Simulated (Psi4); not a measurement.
# SiClOF2 (SMILES [O][Si](F)(F)Cl) at U-wB97M-V/def2-SVP

Aim: the vertical ionisation energy of SiClOF2 at U-wB97M-V/def2-SVP, from 2 runs. 

The results are computed with Psi4 1.11.

5 further runs of the same task are left out: 4 that didn't finish, 1 set aside as unsound or not needed.

### 1 Starting point

The species is SiClOF2 (5 atoms), meant as a doublet with charge 0. As SMILES, `[O][Si](F)(F)Cl`. The shape is that of a PBE0-D4/def2-TZVP optimisation.

Bond lengths: O1–Si2 1.641 Å, Si2–F3 1.569 Å, Si2–F4 1.569 Å, Si2–Cl5 2.005 Å. Angles: O1–Si2–F3 112.3°, O1–Si2–F4 112.3°, O1–Si2–Cl5 102.8°, F3–Si2–F4 106.3°, F3–Si2–Cl5 111.7°, F4–Si2–Cl5 111.7°.

### 2 The energy at U-wB97M-V/def2-SVP

clf2osi.in

```
memory 2200 mb

molecule {
  0 2
  O     -0.173100     0.048700     1.622400
  Si     0.071000    -0.092200     0.005600
  F     -0.374600    -1.493300    -0.542700
  F      1.581700     0.074400    -0.383900
  Cl    -1.055100     1.388700    -0.742800
  symmetry c1
}

set globals {
  basis                def2-SVP
  reference            uks
  puream               true
  e_convergence        1e-09
  d_convergence        1e-08
  scf_type             pk
  dft_radial_points    99
  dft_spherical_points 590
  maxiter              100
}

e, wfn = energy('wb97m-v', return_wfn=True)
```

The run is started by

```
psi4 -i clf2osi.in -o clf2osi.out -n 1
```

clf2osi.out:

```text
[...]
  Running in c1 symmetry.
[...]
  Nuclear repulsion =  309.297036644550076
[...]
  Multiplicity = 2
[...]
  Nalpha       = 29
  Nbeta        = 28
[...]
    Number of basis functions: 78
[...]
   @UKS iter   1: -1023.81998695137236   -3.37368e-01   1.02811e-02 ADIIS/DIIS
[...]
   @UKS iter  17: -1024.17528687685922   -2.50111e-12   5.25705e-09 DIIS
[...]
   @S^2 Observed:                7.526378909E-01
[...]
    Orbital Energies [Eh]
    ---------------------
    Alpha Occupied:
       1A   -101.877129     2A    -66.543386     3A    -24.940605
       4A    -24.940542     5A    -19.435424     6A     -9.679780
       7A     -7.389557     8A     -7.383983     9A     -7.383041
      10A     -5.580242    11A     -3.899158    12A     -3.898812
      13A     -3.897767    14A     -1.354947    15A     -1.331869
      16A     -1.147829    17A     -0.989066    18A     -0.705499
      19A     -0.641777    20A     -0.627437    21A     -0.617467
      22A     -0.580259    23A     -0.578772    24A     -0.563723
      25A     -0.545468    26A     -0.520094    27A     -0.499191
      28A     -0.462941    29A     -0.462438
    Alpha Virtual:
[...]
  @UKS Final Energy: -1024.17528687685922
   => Energetics <=
    Nuclear Repulsion Energy =            309.2970366445500758
    One-Electron Energy =               -2033.3483538571874760
    Two-Electron Energy =                 759.3060161950464817
    DFT Exchange-Correlation Energy =     -59.6661135727314687
    Empirical Dispersion Energy =           0.0000000000000000
    VV10 Nonlocal Energy =                  0.2361277134631772
    Total Energy =                      -1024.1752868768592180
[...]
 Multipole Moments:
 ------------------------------------------------------------------------------------
     Multipole            Electronic (a.u.)      Nuclear  (a.u.)        Total (a.u.)
 ------------------------------------------------------------------------------------
 L = 1.  Multiply by 2.5417464519 to convert [e a0] to [Debye]
 Dipole X            :          0.4554934           -0.5221094           -0.0666160
 Dipole Y            :         -0.4353679            0.5355367            0.1001688
 Dipole Z            :         -1.3105833            1.1473129           -0.1632704
 Magnitude           :                                                    0.2028021
[...]
```

Wall time 2.7 min (1 thread of AMD EPYC 7R43 (Zen 3), shared host); peak memory 1.5 GiB.

### 3 The singlet cation at the same level

clf2osi.json

```json
{
 "schema_name": "qcschema_input",
 "schema_version": 1,
 "molecule": {
  "schema_name": "qcschema_molecule",
  "schema_version": 2,
  "symbols": ["O", "Si", "F", "F", "Cl"],
  "geometry": [-0.32711159, 0.09202966, 3.06589166, 0.13417055, -0.17423275, 0.01058247, -0.70789141, -2.82192802, -1.02555437, 2.98897981, 0.14059562, -0.72546586, -1.99385003, 2.62426267, -1.40368857],
  "molecular_charge": 1,
  "molecular_multiplicity": 1,
  "fix_symmetry": "c1"
 },
 "driver": "energy",
 "model": {
  "method": "wb97m-v",
  "basis": "def2-SVP"
 },
 "keywords": {
  "puream": true,
  "e_convergence": 1e-09,
  "d_convergence": 1e-08,
  "scf_type": "pk",
  "dft_radial_points": 99,
  "dft_spherical_points": 590
 }
}
```

The run is started by

```
psi4 --qcschema clf2osi.json -n 1 --memory 2200MB
```

stdout:

```text
[...]
  Running in c1 symmetry.
[...]
  Nuclear repulsion =  309.297036903644539
[...]
  Multiplicity = 1
[...]
  Nalpha       = 28
  Nbeta        = 28
[...]
    Number of basis functions: 78
[...]
   @RKS iter   1: -1023.22921037089623    2.53409e-01   1.08096e-02 ADIIS/DIIS
[...]
   @RKS iter  19: -1023.65489626035139   -5.68434e-12   5.45149e-09 DIIS
[...]
    Orbital Energies [Eh]
    ---------------------
    Doubly Occupied:
       1A   -102.217074     2A    -66.801028     3A    -25.161365
       4A    -25.161309     5A    -19.789040     6A    -10.015359
       7A     -7.726868     8A     -7.720618     9A     -7.715685
      10A     -5.837827    11A     -4.157196    12A     -4.156122
      13A     -4.155247    14A     -1.572233    15A     -1.547789
      16A     -1.437582    17A     -1.290679    18A     -0.944004
      19A     -0.866287    20A     -0.863183    21A     -0.861885
      22A     -0.807750    23A     -0.803284    24A     -0.789317
      25A     -0.785348    26A     -0.762408    27A     -0.757528
      28A     -0.745427
[...]
  @RKS Final Energy: -1023.65489626035139
   => Energetics <=
    Nuclear Repulsion Energy =            309.2970369036445391
    One-Electron Energy =               -2017.7931371406689323
    Two-Electron Energy =                 744.0069907647516629
    DFT Exchange-Correlation Energy =     -59.3990538207416137
    Empirical Dispersion Energy =           0.0000000000000000
    VV10 Nonlocal Energy =                  0.2332670326630314
    Total Energy =                      -1023.6548962603513928
[...]
 Multipole Moments:
 ------------------------------------------------------------------------------------
     Multipole            Electronic (a.u.)      Nuclear  (a.u.)        Total (a.u.)
 ------------------------------------------------------------------------------------
 L = 1.  Multiply by 2.5417464519 to convert [e a0] to [Debye]
 Dipole X            :         -0.2079611           -0.5221094           -0.7300705
 Dipole Y            :          0.3482223            0.5355367            0.8837590
 Dipole Z            :         -0.8733746            1.1473129            0.2739383
 Magnitude           :                                                    1.1785903
[...]
```

The result, in JSON:

```text
{
 "driver": "energy",
 "model": {
  "method": "wb97m-v",
  "basis": "def2-SVP"
 },
 "success": true,
 "return_result": -1023.6548962603514,
 "properties": {
  "calcinfo_nbasis": 78,
  "calcinfo_nmo": 78,
  "calcinfo_nalpha": 28,
  "calcinfo_nbeta": 28,
  "calcinfo_natom": 5,
  "nuclear_repulsion_energy": 309.29703690364454,
  "return_energy": -1023.6548962603514,
  "scf_one_electron_energy": -2017.793137140669,
  "scf_two_electron_energy": 744.0069907647517,
  "scf_vv10_energy": 0.23326703266303142,
  "scf_xc_energy": -59.399053820741614,
  "scf_dipole_moment": [-0.7300705059024857, 0.8837590471381825, 0.27393828781229823],
  "scf_total_energy": -1023.6548962603514,
  "scf_iterations": 19
 }
}
```

Run time: 2.4 min. Hardware: 1 thread of AMD EPYC 7R43 (Zen 3), shared host; peak memory 1.5 GiB.

### 4 Results

At U-wB97M-V/def2-SVP:

```
                                           quantity           value
                      doublet SiClOF2: total energy  -1024.17529 Eh
                     doublet SiClOF2: dipole moment          0.52 D
doublet SiClOF2: HOMO energy (highest over α and β)       -12.38 eV
 doublet SiClOF2: LUMO energy (lowest over α and β)        -3.32 eV
                              doublet SiClOF2: ⟨S²⟩           0.753
                       singlet cation: total energy  -1023.65490 Eh
                        singlet cation: HOMO energy       -20.28 eV
                        singlet cation: LUMO energy       -14.11 eV
                      singlet cation: HOMO–LUMO gap         6.18 eV
 vertical ionisation energy (to the singlet cation)       14.161 eV
```

The vertical ionisation energy comes to 14.16 eV (1366 kJ/mol). Only the singlet of the ionised species was computed; a triplet could lie lower.
